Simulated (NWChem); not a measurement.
# pyrazole (C₃H₄N₂); SMILES c1cn[nH]c1

```xyz
9

C      0.0345     1.1985     0.0000
C      1.1238     0.2964     0.0000
N      0.7230    -0.9746     0.0000
N     -0.6244    -0.8906     0.0000
C     -1.0847     0.3882     0.0000
H      0.0604     2.2783     0.0000
H      2.1828     0.5197     0.0000
H     -1.1637    -1.7432     0.0000
H     -2.1415     0.6142     0.0000
```
Atoms are numbered in this order, from 1.

Program: NWChem. Geometry: optimised at B3LYP/6-31G* (spherical d). GIAO values for the isolated, static molecule; σ is the absolute isotropic shielding, δ = σ(reference) − σ with the isolated reference molecule computed at the same levels (13C: tetramethylsilane, 1H: tetramethylsilane, 15N: ammonia).

For level KT2/pcSseg-1:

δ C1 (ppm): 100.9
δ N3 (ppm): 325.4
δ N4 (ppm): 215.5
δ C5 (ppm): 120.6

Task: Estimate the same quantities for level PBE/pcSseg-1.

Result: 
| Item | Value |
|---|---|
| δ C1 (ppm) | 108.5 |
| δ N3 (ppm) | 342.5 |
| δ N4 (ppm) | 226.4 |
| δ C5 (ppm) | 126.9 |
